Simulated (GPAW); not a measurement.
Input of a GPAW 26.7.0 run:

Contents of run.py:

```python
from ase import Atoms
from ase.io import write
from ase.optimize import BFGS
from gpaw import GPAW, PW

atoms = Atoms(['W', 'Au'],
              cell=[[0.0, 2.7754590526, 2.74797926],
                    [2.7754590526, 0.0, 2.74797926],
                    [2.7754590526, 2.7754590526, 0.0]],
              scaled_positions=[[0.0, 0.0, 0.0],
                                [0.75, 0.75, 0.75]],
              pbc=True)

calc = GPAW(mode=PW(600),
            xc='PBE',
            kpts={'size': (8, 8, 8), 'gamma': True},
            occupations={'name': 'fermi-dirac', 'width': 0.05},
            nbands=25,
            convergence={'density': 1e-05, 'forces': 0.0001},
            maxiter=150,
            txt='gpaw.txt')
atoms.calc = calc
opt = BFGS(atoms, trajectory='relax.traj', logfile='-')
done = opt.run(fmax=0.02, steps=60)
calc.write('gs.gpw')
write('result.traj', atoms)
print('Converged:', done)
print('Cell:', atoms.cell.cellpar().round(4))
print('Volume:', round(atoms.get_volume(), 4))
print(atoms.get_scaled_positions().round(5))
```

Potentials or basis: GPAW PAW data sets (gpaw-data 1.2.1), pw.

Command:

```console
$ OMP_NUM_THREADS=1 python run.py
```

Problem. Estimate the band gap on the k mesh.

Solution. None (metal or under the smearing width).

Final structure:
```
W Au
1.0
     0.00000    2.77546    2.74798
     2.77546    0.00000    2.74798
     2.77546    2.77546    0.00000
W Au
1 1
Direct
  0.00000 0.00000 0.00000
  0.75000 0.75000 0.75000
```

Caveat: the relaxation stopped at its first step, so nothing moved; the real-space grid changes only in steps as the cell moves. The run has no spin-orbit coupling, so splittings on Au, W are missing.

Run time: the PBE relaxation behind this (2 atoms in its input) took 51 s on one thread of Arm Neoverse V1. The host was shared, so the time is rough.
